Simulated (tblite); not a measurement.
# SnF4 (SMILES [F][Sn]([F])([F])[F]): GFN2-xTB

What is the electronic atomisation energy of SnF4 at GFN2-xTB? 

Program for the calculation: tblite 0.8.0.

11 further runs of the same task are left out: 11 set aside as unsound or not needed.

## 1. Starting point

SnF4 has 5 atoms, charge 0, and is taken as a singlet. SMILES: `[F][Sn]([F])([F])[F]`. The coordinates come from a PBE0-D4/def2-TZVP relaxation.

Bond lengths: F1–Sn2 1.876 Å, Sn2–F3 1.876 Å, Sn2–F4 1.876 Å, Sn2–F5 1.876 Å. Angles: F1–Sn2–F3 109.5°, F1–Sn2–F4 109.5°, F1–Sn2–F5 109.5°, F3–Sn2–F4 109.5°, F3–Sn2–F5 109.5°, F4–Sn2–F5 109.5°.

## 2. Energy and gradient at GFN2-xTB

calc.py reads:

```python
import json
import numpy as np
from tblite.interface import Calculator

symbols = ["F", "Sn", "F", "F", "F"]
numbers = np.array([9, 50, 9, 9, 9])
positions = np.array([  # bohr
    [0.246231, -1.646707, 3.130709],
    [0.018708, -0.027779, -0.015685],
    [-2.429054, 2.532233, 0.147588],
    [-0.902533, -2.388236, -2.495950],
    [3.160567, 1.391216, -0.845086],
])

tb = Calculator("GFN2-xTB", numbers, positions, charge=0, uhf=0)
tb.set("verbosity", 0)
tb.set("accuracy", 0.1)
tb.add("spin-polarization", 1.0)
res = tb.singlepoint()

print(f"Total energy: {res.get('energy'):.8f} Eh")
eps = np.atleast_2d(res.get("orbital-energies")) * 27.211386
occ = np.atleast_2d(res.get("orbital-occupations"))
filled = occ.sum(axis=0) if eps.shape[0] == 1 else occ[0]
homo = np.nonzero(filled > 0.5)[0].max()
print(f"HOMO {eps[0, homo]:.4f} eV")
if homo + 1 < eps.shape[1]:
    print(f"LUMO {eps[0, homo + 1]:.4f} eV, gap {eps[0, homo + 1] - eps[0, homo]:.4f} eV")
mu = res.get("dipole") * 2.541746
print(f"dipole: {np.linalg.norm(mu):.4f} D, components " + " ".join(f"{c:.4f}" for c in mu))
q = res.get("charges")
g = res.get("gradient")
print("atom     charge      dE/dx        dE/dy        dE/dz   (Eh/bohr)")
for i, s in enumerate(symbols):
    print(f"{s:<2}{i + 1:<3} {q[i]:9.4f} {g[i, 0]:12.7f} {g[i, 1]:12.7f} {g[i, 2]:12.7f}")
print(f"gradient norm {np.linalg.norm(g):.6f} Eh/bohr")
out = {k: np.asarray(res.get(k)).tolist() for k in ("energy", "gradient", "charges", "dipole", "orbital-energies", "orbital-occupations")}
out.update(symbols=symbols, positions=(positions * 0.529177210903).tolist())
json.dump(out, open("results.json", "w"))
```

Launch:

```
$ python calc.py
```

Log:

```text
Total energy: -21.08851502 Eh
HOMO -15.2393 eV
LUMO -10.5225 eV, gap 4.7168 eV
dipole: 0.0007 D, components -0.0006 0.0005 -0.0000
atom     charge      dE/dx        dE/dy        dE/dz   (Eh/bohr)
F 1     -0.1664   -0.0002334    0.0016564   -0.0032170
Sn2      0.6657   -0.0000177    0.0000062   -0.0000028
F 3     -0.1664    0.0025124   -0.0026287   -0.0001652
F 4     -0.1664    0.0009468    0.0024179    0.0025397
F 5     -0.1664   -0.0032082   -0.0014519    0.0008452
gradient norm 0.007260 Eh/bohr
```

It took 0.22 s on 1 thread of Intel Xeon at 2.70GHz, shared host.

## 3. The F atom: the energy at GFN2-xTB

calc.py reads:

```python
# GFN2-xTB single point with ASE
import json
import numpy as np
from ase import Atoms
from tblite.ase import TBLite
from ase.units import kcal, mol as mol_
from ase.units import Debye

system = Atoms(
    symbols=["F"],
    positions=[
        [0.000000, 0.000000, 0.000000],
    ],
)
start = system.get_positions()

system.calc = TBLite(
    method="GFN2-xTB",
    multiplicity=2,
    accuracy=0.1,
    spin_polarization=1.0,
    verbosity=0,
)
print(f"Energy: {system.get_potential_energy() / (kcal / mol_):.6f} kcal/mol")
print(f"Dipole: {np.linalg.norm(system.get_dipole_moment()) / Debye:.4f} D")
print("Charges:", np.round(system.get_charges(), 4))
json.dump(dict(energy=system.get_potential_energy(), forces=system.get_forces().tolist(), dipole=system.get_dipole_moment().tolist(), charges=system.get_charges().tolist(),
               symbols=system.get_chemical_symbols(), start=start.tolist(), final=system.positions.tolist()), open("results.json", "w"))
```

Run the same way, it converges to -4.63430 Eh (log not shown).

## 4. The Sn atom: a single-point energy at GFN2-xTB

job.py reads:

```python
import json
import numpy as np
from tblite.interface import Calculator

symbols = ["Sn"]
numbers = np.array([50])
positions = np.array([  # bohr
    [0.000000, 0.000000, 0.000000],
])

tb = Calculator("GFN2-xTB", numbers, positions, charge=0, uhf=2)
tb.set("verbosity", 0)
tb.set("accuracy", 0.1)
tb.add("spin-polarization", 1.0)
res = tb.singlepoint()

print(f"E(total): {res.get('energy'):.8f} Eh")
eps = np.atleast_2d(res.get("orbital-energies")) * 27.211386
occ = np.atleast_2d(res.get("orbital-occupations"))
filled = occ.sum(axis=0) if eps.shape[0] == 1 else occ[0]
homo = np.nonzero(filled > 0.5)[0].max()
print(f"HOMO {eps[0, homo]:.4f} eV")
if homo + 1 < eps.shape[1]:
    print(f"LUMO {eps[0, homo + 1]:.4f} eV, gap {eps[0, homo + 1] - eps[0, homo]:.4f} eV")
mu = res.get("dipole") * 2.541746
print(f"Dipole moment: {np.linalg.norm(mu):.4f} D, components " + " ".join(f"{c:.4f}" for c in mu))
q = res.get("charges")
print("Charges:", " ".join(f"{s}{i + 1}={c:+.4f}" for i, (s, c) in enumerate(zip(symbols, q))))
out = {k: np.asarray(res.get(k)).tolist() for k in ("energy", "gradient", "charges", "dipole", "orbital-energies", "orbital-occupations")}
out.update(symbols=symbols, positions=(positions * 0.529177210903).tolist())
json.dump(out, open("results.json", "w"))
```

Run the same way, it converges to -2.03443 Eh (log not shown).

## 5. What came out

At GFN2-xTB:

```
                                      quantity         value
                        molecule: total energy  -21.08852 Eh
                       molecule: dipole moment        0.00 D
                         molecule: HOMO energy     -15.24 eV
                         molecule: LUMO energy     -10.52 eV
                       molecule: HOMO–LUMO gap       4.72 eV
            molecule: largest force on an atom    0.187 eV/Å
                          F atom: total energy   -4.63430 Eh
                         F atom: dipole moment        0.00 D
              F atom: largest force on an atom    0.000 eV/Å
                         Sn atom: total energy   -2.03443 Eh
                        Sn atom: dipole moment        0.00 D
Sn atom: HOMO energy (as the program lists it)      -8.00 eV
Sn atom: LUMO energy (as the program lists it)      -2.57 eV
             Sn atom: largest force on an atom    0.000 eV/Å
                 electronic atomisation energy     14.065 eV
```

What this shows: Taking the molecule apart into free atoms costs 14.06 eV (1357 kJ/mol), before zero-point energy and without spin-orbit coupling. Tight-binding and semi-empirical models aren't fitted to free atoms, so this value can be far from the true one. Mulliken charges (molecule) run from -0.17 on F5 to +0.67 on Sn2.
